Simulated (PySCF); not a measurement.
# C5H10N2Si: runs on many settings

Which settings matter for C5H10N2Si (`N#C[C@H]1CCN([SiH3])C1`)?

Computed with PySCF 2.14.0, with density-fitted response routines of our own, on a single molecule, in the gas phase or a continuum. Atoms are numbered from 0 throughout.

### 1 The starting structure

18 atoms, charge 0, multiplicity 1; geometry from: GFN2-xTB.

Bonds of the start (Å): N0–C1 1.14, C1–C2 1.44, C2–C3 1.55, C3–C4 1.53, C4–N5 1.44, N5–Si6 1.71, N5–C7 1.44, C7–C2 1.55, C2–H8 1.09, C3–H9 1.09, C3–H10 1.09, C4–H11 1.10, C4–H12 1.09, Si6–H13 1.47, Si6–H14 1.46, Si6–H15 1.46, C7–H16 1.09, C7–H17 1.10.

### 2 Nuclear shieldings: BHandHLYP/IGLO-II

What the job is given:

```
{"job": {"kind": "nmr", "xc": "BHandHLYP", "basis": "IGLO-II", "pop": false, "grid": 1}, "charge": 0, "multiplicity": 1}
N      3.590698    -0.647716    -0.650527
C      2.656447    -0.251214    -0.123577
C      1.464273     0.247320     0.510942
C      0.827469     1.386671    -0.317715
C     -0.422647     0.732877    -0.911157
N     -0.831429    -0.194426     0.112829
Si    -2.414964    -0.817758     0.320818
C      0.367487    -0.848622     0.566616
H      1.727423     0.591098     1.514769
H      1.502744     1.765032    -1.083751
H      0.544779     2.208427     0.339186
H     -0.164206     0.210239    -1.844739
H     -1.217771     1.446785    -1.120803
H     -2.788520    -1.899739    -0.605195
H     -2.433785    -1.325888     1.691967
H     -3.293130     0.331711     0.112226
H      0.225933    -1.246633     1.571968
H      0.650442    -1.681846    -0.095516
```

Method: GIAO BHandHLYP/IGLO-II NMR shielding, non-relativistic, gas phase.

Command:

```sh
> OMP_NUM_THREADS=1 python probes_run.py task.json out
```

One launch serves the whole session: the jobs run in the order shown.

Output:

```text
final grid: 67272 points
cycle   1  E = -595.3356107551  dE =  1.293e+00  |g| = 5.343e-01  |ddm| = 3.317e+00
cycle   2  E = -595.2782933170  dE =  5.732e-02  |g| = 7.903e-01  |ddm| = 8.541e-01
cycle   3  E = -595.4068124965  dE = -1.285e-01  |g| = 8.084e-02  |ddm| = 5.161e-01
cycle   4  E = -595.4077939335  dE = -9.814e-04  |g| = 5.362e-02  |ddm| = 8.251e-02
cycle   5  E = -595.4083471670  dE = -5.532e-04  |g| = 8.655e-03  |ddm| = 4.193e-02
cycle   6  E = -595.4083624618  dE = -1.529e-05  |g| = 2.282e-03  |ddm| = 9.316e-03
cycle   7  E = -595.4083636233  dE = -1.161e-06  |g| = 6.618e-04  |ddm| = 2.429e-03
cycle   8  E = -595.4083637186  dE = -9.531e-08  |g| = 2.065e-04  |ddm| = 6.524e-04
cycle   9  E = -595.4083637280  dE = -9.416e-09  |g| = 4.549e-05  |ddm| = 2.192e-04
cycle  10  E = -595.4083637285  dE = -4.995e-10  |g| = 1.103e-05  |ddm| = 5.244e-05
converged SCF energy = -595.4083637285

GIAO shielding tensors (ppm)
atom      isotropic    diamagn.    paramagn.     s11        s22        s33       span
  0 N      -27.435     338.336    -365.771   -189.931   -177.525    285.152    475.082
  1 C       61.566     260.700    -199.134    -61.559    -52.957    299.214    360.772
  2 C      163.118     245.155     -82.037    138.057    172.436    178.862     40.806
  3 C      151.931     243.162     -91.231    123.326    165.078    167.389     44.063
  4 C      138.072     242.021    -103.950    108.169    133.369    172.677     64.508
  5 N      228.096     322.850     -94.755    178.981    244.322    260.984     82.004
  6 Si     414.920     881.801    -466.881    381.111    382.058    481.591    100.480
  7 C      132.512     240.783    -108.271    100.681    131.318    165.537     64.857
  8 H       29.616      28.950       0.665     25.716     26.861     36.269     10.553
  9 H       30.335      30.230       0.105     25.710     28.749     36.545     10.835
 10 H       30.306      30.591      -0.285     25.197     28.409     37.310     12.113
 11 H       29.412      31.059      -1.647     24.266     28.184     35.785     11.519
 12 H       29.184      31.169      -1.985     24.216     28.056     35.281     11.065
 13 H       27.468      29.695      -2.226     23.965     25.055     33.386      9.421
 14 H       27.581      30.273      -2.692     23.932     26.101     32.711      8.779
 15 H       27.546      30.257      -2.711     23.827     26.071     32.739      8.912
 16 H       28.842      31.152      -2.309     23.942     28.499     34.087     10.145
 17 H       29.314      31.406      -2.092     23.569     29.440     34.933     11.364
```

It took 27 s on 1 thread of Arm Neoverse V2, shared host; peak memory 0.91 GiB.

The references, computed at this level on geometries of the same kind, shield at (ppm): 1H TMS 32.33, 13C TMS 189.0, 29Si TMS 357.6, 15N NH3 266.0. Their shielding less the atom's gives the shift. The references are single molecules in the gas phase, so shifts against H2O, NH3, PH3, H3PO4 or CFCl3 are not on the usual liquid scales and can be off by tens of ppm. Atoms listed in one row are averaged.

| atoms | environment | σ (ppm) | δ (ppm) |
| --- | --- | --- | --- |
| C1 | nitrile carbon | 61.6 | 127.4 |
| C7 | sp3 CH2 bonded to N | 132.5 | 56.5 |
| C4 | sp3 CH2 bonded to N | 138.1 | 50.9 |
| C3 | sp3 CH2 in a ring | 151.9 | 37.1 |
| C2 | sp3 CH α to a nitrile | 163.1 | 25.9 |
| H13, H14, H15 | hydrogen on a silicon bonded to N | 27.53 | 4.80 |
| H16 | hydrogen on an sp3 CH2 bonded to N | 28.84 | 3.49 |
| H12 | hydrogen on an sp3 CH2 bonded to N | 29.18 | 3.14 |
| H17 | hydrogen on an sp3 CH2 bonded to N | 29.31 | 3.01 |
| H11 | hydrogen on an sp3 CH2 bonded to N | 29.41 | 2.92 |
| H8 | hydrogen on an sp3 CH α to a nitrile | 29.62 | 2.71 |
| H10 | hydrogen on an sp3 CH2 in a ring | 30.31 | 2.02 |
| H9 | hydrogen on an sp3 CH2 in a ring | 30.33 | 1.99 |
| N0 | nitrile nitrogen | -27.4 | 293.4 |
| N5 | nitrogen bonded to 2 C, Si, in a 5-membered ring | 228.1 | 37.9 |
| Si6 | silicon bonded to N, 3 H | 414.9 | -57.3 |

Ring of atoms C2, C3, C4, N5, C7: NICS(0) -7.7, NICS(1) -3.8, NICS(1)zz -5.1 ppm (means of both faces).

### 3 J couplings: BHandHLYP/6-311G** in chloroform

Same as in step 2 but for these lines:

```diff
@@ -1,2 +1,2 @@
-{"job": {"kind": "nmr", "xc": "BHandHLYP", "basis": "IGLO-II", "pop": false, "grid": 1}, "charge": 0, "multiplicity": 1}
+{"job": {"kind": "j", "xc": "BHandHLYP", "basis": "6-311G**", "solvent": "chloroform", "scf": {"damp": 0.2}, "grid": 3}, "charge": 0, "multiplicity": 1}
 N      3.590698    -0.647716    -0.650527
```

With the program's defaults for keys left out, this is: BHandHLYP/6-311G** indirect spin-spin coupling, non-relativistic, IEF-PCM chloroform.

Output:

```text
damping 0.20 in the first 6 cycles
final grid: 215656 points
cycle   1  E = -595.3698664682  dE =  1.293e+00  |g| = 5.009e-01  |ddm| = 3.469e+00
cycle   2  E = -595.3833740384  dE = -1.351e-02  |g| = 4.941e-01  |ddm| = 8.027e-01
cycle   3  E = -595.3789550696  dE =  4.419e-03  |g| = 5.207e-01  |ddm| = 6.798e-01
cycle   4  E = -595.3695669215  dE =  9.388e-03  |g| = 5.579e-01  |ddm| = 7.296e-01
cycle   5  E = -595.3602903270  dE =  9.277e-03  |g| = 6.047e-01  |ddm| = 7.737e-01
cycle   6  E = -595.2411463277  dE =  1.191e-01  |g| = 9.535e-01  |ddm| = 1.117e+00
cycle   7  E = -594.9887331654  dE =  2.524e-01  |g| = 1.491e+00  |ddm| = 1.574e+00
cycle   8  E = -595.4334033230  dE = -4.447e-01  |g| = 5.551e-02  |ddm| = 8.434e-01
cycle   9  E = -595.4340243976  dE = -6.211e-04  |g| = 1.674e-02  |ddm| = 5.915e-02
cycle  10  E = -595.4340821380  dE = -5.774e-05  |g| = 5.453e-03  |ddm| = 1.799e-02
cycle  11  E = -595.4340879519  dE = -5.814e-06  |g| = 1.289e-03  |ddm| = 5.276e-03
cycle  12  E = -595.4340883077  dE = -3.558e-07  |g| = 1.416e-04  |ddm| = 1.515e-03
cycle  13  E = -595.4340883133  dE = -5.574e-09  |g| = 6.284e-05  |ddm| = 3.461e-04
cycle  14  E = -595.4340883142  dE = -9.186e-10  |g| = 1.303e-05  |ddm| = 6.093e-05
converged SCF energy = -595.4340883142

Indirect spin-spin couplings (Hz)
  i      j    bonds     total        FC       PSO       DSO        SD
  0 N    1 C    1    -31.627   -23.816    -1.037    -0.013    -6.762
  0 N    2 C    2      2.124     1.763     0.401     0.058    -0.100
  0 N    3 C    3     -0.984    -0.929    -0.064     0.024    -0.015
  0 N    7 C    3     -1.128    -1.062    -0.069     0.021    -0.018
  0 N    8 H    3     -1.902    -1.742    -0.394     0.194     0.040
  0 N   10 H    4     -0.159    -0.177    -0.179     0.151     0.047
  1 C    2 C    1     79.175    80.861    -1.990     0.304         -
  1 C    3 C    2     -3.698    -3.595    -0.170     0.067         -
  1 C    4 C    3      0.745     0.720     0.016     0.010         -
  1 C    5 N    3     -1.295    -1.277    -0.023     0.006    -0.001
  1 C    6 Si   4     -0.163    -0.156    -0.041     0.032     0.001
  1 C    7 C    2     -3.150    -3.073    -0.157     0.080         -
  1 C    8 H    2    -11.695   -11.621    -0.140     0.066         -
  1 C    9 H    3      7.728     7.574    -0.217     0.371         -
  1 C   10 H    3      6.867     6.854     0.253    -0.240         -
  1 C   12 H    4     -0.509    -0.502     0.268    -0.275         -
  1 C   16 H    3      2.273     2.244     0.122    -0.093         -
  1 C   17 H    3      7.597     7.417    -0.263     0.444         -
  2 C    3 C    1     41.077    40.872    -0.069     0.274         -
  2 C    4 C    2     -0.631    -0.497    -0.199     0.065         -
  2 C    5 N    2     -3.257    -3.345     0.099    -0.035     0.023
  2 C    6 Si   3     -5.035    -4.987    -0.051     0.044    -0.041
  2 C    7 C    1     41.925    41.702    -0.069     0.292         -
  2 C    8 H    1    149.899   148.224     0.532     1.144         -
  2 C    9 H    2     -3.060    -3.075     0.034    -0.019         -
  2 C   10 H    2     -4.312    -4.301    -0.051     0.040         -
  2 C   11 H    3      2.139     2.160    -0.017    -0.004         -
  2 C   12 H    3      9.046     9.109     0.308    -0.371         -
  2 C   13 H    4      0.566     0.639     0.157    -0.230         -
  2 C   15 H    4      0.291     0.352     0.152    -0.213         -
  2 C   16 H    2     -3.529    -3.529    -0.022     0.021         -
  2 C   17 H    2     -2.410    -2.389    -0.089     0.068         -
  3 C    4 C    1     42.294    42.514    -0.475     0.255         -
  3 C    5 N    2     -2.299    -2.510     0.202    -0.030     0.040
  3 C    6 Si   3     -4.098    -4.037    -0.083     0.049    -0.026
  3 C    7 C    2     -0.926    -0.853    -0.118     0.045         -
  3 C    8 H    2     -6.233    -6.237     0.035    -0.031         -
  3 C    9 H    1    140.474   138.879     0.638     0.957         -
  3 C   10 H    1    143.654   142.043     0.651     0.960         -
  3 C   11 H    2     -2.091    -1.977    -0.095    -0.020         -
  3 C   12 H    2     -3.205    -3.152     0.030    -0.083         -
  3 C   13 H    4      0.542     0.624     0.187    -0.269         -
  3 C   16 H    3      4.796     4.850     0.285    -0.340         -
  3 C   17 H    3      0.519     0.549     0.175    -0.206         -
  4 C    5 N    1    -11.327   -10.997     0.339    -0.131    -0.538
  4 C    6 Si   2     -2.849    -3.120     0.208     0.020     0.042
  4 C    7 C    2      2.392     2.641    -0.290     0.041         -
  4 C    8 H    3      2.909     2.960     0.284    -0.335         -
  4 C    9 H    2     -2.322    -2.292     0.009    -0.040         -
  4 C   10 H    2     -5.477    -5.395    -0.064    -0.018         -
  4 C   11 H    1    142.020   140.542     0.372     1.105         -
  4 C   12 H    1    143.944   142.534     0.345     1.066         -
  4 C   13 H    3     -0.982    -0.893     0.053    -0.142         -
  4 C   14 H    3      5.118     5.324     0.208    -0.414         -
  4 C   15 H    3      1.143     1.140    -0.087     0.090         -
  4 C   16 H    3      7.803     7.898     0.393    -0.488         -
  4 C   17 H    3     -0.188    -0.137    -0.028    -0.023         -
  5 N    6 Si   1     20.102    22.460    -2.701     0.053     0.291
  5 N    7 C    1    -11.868   -11.620     0.412    -0.133    -0.527
  5 N    8 H    3     -0.285    -0.293    -0.038     0.042     0.004
  5 N    9 H    3     -4.831    -4.866    -0.123     0.147     0.011
  5 N   10 H    3     -0.067    -0.101     0.043    -0.023     0.015
  5 N   11 H    2      0.628     0.687    -0.084    -0.016     0.042
  5 N   12 H    2     -1.743    -1.605    -0.097    -0.028    -0.014
  5 N   13 H    2     -3.374    -3.443    -0.012     0.094    -0.014
  5 N   14 H    2     -5.668    -5.773     0.073     0.016     0.016
  5 N   15 H    2     -5.926    -6.032     0.076     0.015     0.015
  5 N   16 H    2     -1.923    -1.807    -0.081    -0.033    -0.001
  5 N   17 H    2      0.399     0.458    -0.081    -0.023     0.045
  6 Si   7 C    2     -3.859    -4.092     0.159     0.017     0.057
  6 Si   8 H    4      0.421     0.415    -0.149     0.169    -0.014
  6 Si   9 H    4     -0.617    -0.595    -0.242     0.250    -0.031
  6 Si  10 H    4      0.365     0.346    -0.108     0.134    -0.008
  6 Si  11 H    3      0.510     0.443    -0.048     0.126    -0.010
  6 Si  12 H    3     -1.830    -1.992     0.132    -0.019     0.049
  6 Si  13 H    1   -194.550  -195.233     0.799    -0.228     0.112
  6 Si  14 H    1   -203.997  -204.638     0.763    -0.246     0.125
  6 Si  15 H    1   -206.336  -206.983     0.773    -0.245     0.120
  6 Si  16 H    3     -1.197    -1.355     0.126    -0.014     0.047
  6 Si  17 H    3      0.312     0.234    -0.008     0.085     0.001
  7 C    8 H    2     -5.776    -5.762    -0.038     0.024         -
  7 C    9 H    3      3.737     3.807     0.262    -0.332         -
  7 C   10 H    3      0.238     0.262     0.176    -0.200         -
  7 C   11 H    3      0.481     0.533    -0.095     0.043         -
  7 C   12 H    3      9.484     9.579     0.404    -0.499         -
  7 C   13 H    3     -1.086    -1.009     0.049    -0.126         -
  7 C   14 H    3      1.196     1.184    -0.095     0.106         -
  7 C   15 H    3      5.483     5.686     0.208    -0.410         -
  7 C   16 H    1    146.323   144.973     0.264     1.086         -
  7 C   17 H    1    145.462   144.070     0.253     1.138         -
  8 H    9 H    3      2.040     2.296     1.301    -1.558         -
  8 H   10 H    3     11.848    11.670    -0.631     0.808         -
  8 H   11 H    4     -0.739    -0.470     1.649    -1.918         -
  8 H   12 H    4     -0.177     0.044     1.304    -1.525         -
  8 H   13 H    5     -0.382    -0.054     0.787    -1.115         -
  8 H   15 H    5     -0.187     0.030     0.540    -0.758         -
  8 H   16 H    3      9.651     9.454    -0.547     0.744         -
  8 H   17 H    3      6.861     7.156     1.741    -2.036         -
  9 H   10 H    2    -14.149   -14.035     1.952    -2.066         -
  9 H   11 H    3      5.891     5.774    -0.331     0.449         -
  9 H   12 H    3      0.539     0.688     0.861    -1.011         -
  9 H   16 H    4     -0.694    -0.420     1.684    -1.959         -
  9 H   17 H    4     -0.541    -0.378     0.841    -1.004         -
 10 H   11 H    3     10.343    10.734     2.078    -2.469         -
 10 H   12 H    3      7.184     7.081    -0.233     0.336         -
 10 H   13 H    5     -0.377     0.010     0.779    -1.167         -
 10 H   14 H    5     -0.207    -0.028     0.347    -0.526         -
 10 H   16 H    4     -0.354    -0.201     0.806    -0.959         -
 10 H   17 H    4     -0.547    -0.277     1.692    -1.963         -
 11 H   12 H    2    -11.344   -11.301     1.754    -1.797         -
 11 H   13 H    4      0.923     0.934    -0.161     0.150         -
 11 H   14 H    4     -0.675    -0.058     1.030    -1.647         -
 11 H   16 H    4     -0.989    -0.683     1.609    -1.914         -
 11 H   17 H    4      0.385     0.191    -0.927     1.121         -
 12 H   15 H    4      0.317    -0.203    -1.198     1.718         -
 12 H   16 H    4      0.419     0.717     1.681    -1.979         -
 12 H   17 H    4     -1.005    -0.707     1.541    -1.839         -
 13 H   14 H    2     12.983    14.171     0.801    -1.989         -
 13 H   15 H    2     13.298    14.503     0.814    -2.018         -
 13 H   17 H    4      1.117     1.078    -0.297     0.335         -
 14 H   15 H    2      3.593     5.010     0.905    -2.321         -
 14 H   16 H    4      0.296    -0.223    -1.211     1.730         -
 15 H   17 H    4     -0.969    -0.322     0.990    -1.636         -
 16 H   17 H    2    -12.081   -12.075     1.616    -1.622         -
```

It took 97 s on 1 thread of Arm Neoverse V2, shared host; peak memory 1.2 GiB.

The basis is not made for couplings: without tight functions at the nuclei these values are rough.

A choice of the couplings up to four bonds, sorted by the number of bonds, with means over like pairs; isotopes 13C, 1H, 15N, 29Si:

```
   pair  bonds  J (Hz)  Fermi contact (Hz)  dihedral (°)
Si6–H13      1  -201.6              -202.3             –
  C2–H8      1   149.9               148.2             –
 C7–H16      1   146.3               145.0             –
 C7–H17      1   145.5               144.1             –
 C4–H12      1   143.9               142.5             –
 C3–H10      1   143.7               142.0             –
 C4–H11      1   142.0               140.5             –
  C3–H9      1   140.5               138.9             –
  C1–C2      1    79.2                80.9             –
 H9–H10      2   -14.1               -14.0             –
H16–H17      2   -12.1               -12.1             –
  C1–H8      2   -11.7               -11.6             –
H11–H12      2   -11.3               -11.3             –
H13–H14      2    10.0                11.2             –
  C3–H8      2    -6.2                -6.2             –
  C7–H8      2    -5.8                -5.8             –
 C4–H10      2    -5.5                -5.4             –
 N5–H13      2    -5.0                -5.1             –
 H8–H10      3    11.8                11.7           -14
H10–H11      3    10.3                10.7           157
 H8–H16      3     9.7                 9.5           -14
 C7–H12      3     9.5                 9.6          -165
 C2–H12      3     9.0                 9.1           153
 C4–H16      3     7.8                 7.9           157
  C1–H9      3     7.7                 7.6           -14
 C1–H17      3     7.6                 7.4           -13
H10–H12      3     7.2                 7.1            36
H12–H17      4    -1.0                -0.7             –
```

The spin-dipole term was solved for some atoms only; pairs without it lack that part.

Quadrupole couplings from the field gradients of the same density:

```
atom  isotope  eQq/h (MHz)     η
  N5      14N       -5.478  0.37
  N0      14N       -4.548  0.01
```

Joined with the shifts from before (BHandHLYP/IGLO-II, unscaled), the couplings predict the line list below for 400 MHz.

1H NMR δ 4.80 (s, 3H), 3.49 (ddd, J = 12.1, 9.7, 1.0 Hz, 1H), 3.14 (m, 1H), 3.01 (ddd, J = 12.1, 6.9, 1.0 Hz, 1H), 2.92 (m, 1H), 2.71 (m, 1H), 2.02 (m, 1H), 1.99 (m, 1H).

### 4 Nuclear shieldings: B3LYP/pcSseg-0

Same as in step 3 but for these lines:

```diff
@@ -1,2 +1,2 @@
-{"job": {"kind": "j", "xc": "BHandHLYP", "basis": "6-311G**", "solvent": "chloroform", "scf": {"damp": 0.2}, "grid": 3}, "charge": 0, "multiplicity": 1}
+{"job": {"kind": "nmr", "xc": "B3LYP", "basis": "pcSseg-0", "pop": false}, "charge": 0, "multiplicity": 1}
 N      3.590698    -0.647716    -0.650527
```

Level: GIAO B3LYP/pcSseg-0 NMR shielding, non-relativistic, gas phase.

Output:

```text
coarse grid: 15384 points
cycle   1  E = -594.4598884095  dE =  9.827e-01  |g| = 4.847e-01  |ddm| = 4.578e+00
cycle   2  E = -594.2865085499  dE =  1.734e-01  |g| = 1.024e+00  |ddm| = 2.511e+00
cycle   3  E = -594.5133161998  dE = -2.268e-01  |g| = 1.390e-01  |ddm| = 1.510e+00
cycle   4  E = -594.5169375480  dE = -3.621e-03  |g| = 5.768e-02  |ddm| = 2.205e-01
cycle   5  E = -594.5176479149  dE = -7.104e-04  |g| = 1.232e-02  |ddm| = 9.442e-02
cycle   6  E = -594.5176833518  dE = -3.544e-05  |g| = 2.818e-03  |ddm| = 2.655e-02
cycle   7  E = -594.5176852190  dE = -1.867e-06  |g| = 6.229e-04  |ddm| = 4.635e-03
final grid: 143672 points
cycle   8  E = -594.5259347794  dE = -1.533e-05  |g| = 3.685e-03  |ddm| = 2.553e-02
cycle   9  E = -594.5259318500  dE =  2.929e-06  |g| = 5.066e-03  |ddm| = 1.099e-02
cycle  10  E = -594.5259377894  dE = -5.939e-06  |g| = 1.529e-03  |ddm| = 7.423e-03
cycle  11  E = -594.5259382721  dE = -4.827e-07  |g| = 2.226e-04  |ddm| = 1.751e-03
cycle  12  E = -594.5259382819  dE = -9.805e-09  |g| = 8.466e-05  |ddm| = 4.455e-04
cycle  13  E = -594.5259382832  dE = -1.388e-09  |g| = 2.450e-05  |ddm| = 1.710e-04
cycle  14  E = -594.5259382834  dE = -1.305e-10  |g| = 4.513e-06  |ddm| = 4.307e-05
converged SCF energy = -594.5259382834

GIAO shielding tensors (ppm)
atom      isotropic    diamagn.    paramagn.     s11        s22        s33       span
  0 N      -35.910     318.124    -354.034   -203.446   -193.276    288.992    492.438
  1 C       56.530     281.442    -224.912    -68.042    -59.974    297.607    365.649
  2 C      160.820     245.976     -85.156    131.549    170.158    180.753     49.204
  3 C      150.945     241.021     -90.075    118.103    165.218    169.514     51.411
  4 C      135.146     240.340    -105.194    100.030    129.165    176.242     76.212
  5 N      242.555     328.182     -85.627    185.797    260.593    281.276     95.479
  6 Si     425.897     878.780    -452.883    370.917    375.879    530.895    159.978
  7 C      129.706     236.529    -106.823     94.098    126.879    168.142     74.044
  8 H       30.646      30.054       0.593     26.222     28.302     37.416     11.195
  9 H       31.395      31.044       0.351     26.472     29.834     37.878     11.406
 10 H       31.010      30.014       0.997     25.664     29.324     38.044     12.379
 11 H       30.431      29.137       1.294     24.909     29.659     36.726     11.817
 12 H       30.490      30.478       0.013     24.625     29.743     37.103     12.479
 13 H       28.426      28.705      -0.279     23.799     26.441     35.037     11.238
 14 H       28.707      29.663      -0.956     24.050     27.162     34.909     10.860
 15 H       28.691      29.771      -1.080     23.969     27.160     34.944     10.974
 16 H       30.022      30.085      -0.063     24.287     30.205     35.574     11.287
 17 H       30.552      29.134       1.418     24.194     31.154     36.309     12.114
```

It took 9.6 s on 1 thread of Arm Neoverse V2, shared host; peak memory 0.59 GiB.

This run: δ C1 134.2, C7 61.0, C4 55.6, C3 39.8, H13 4.74, H16 3.32 ppm (means over like atoms).

(Part 1 of 2 ends here.)
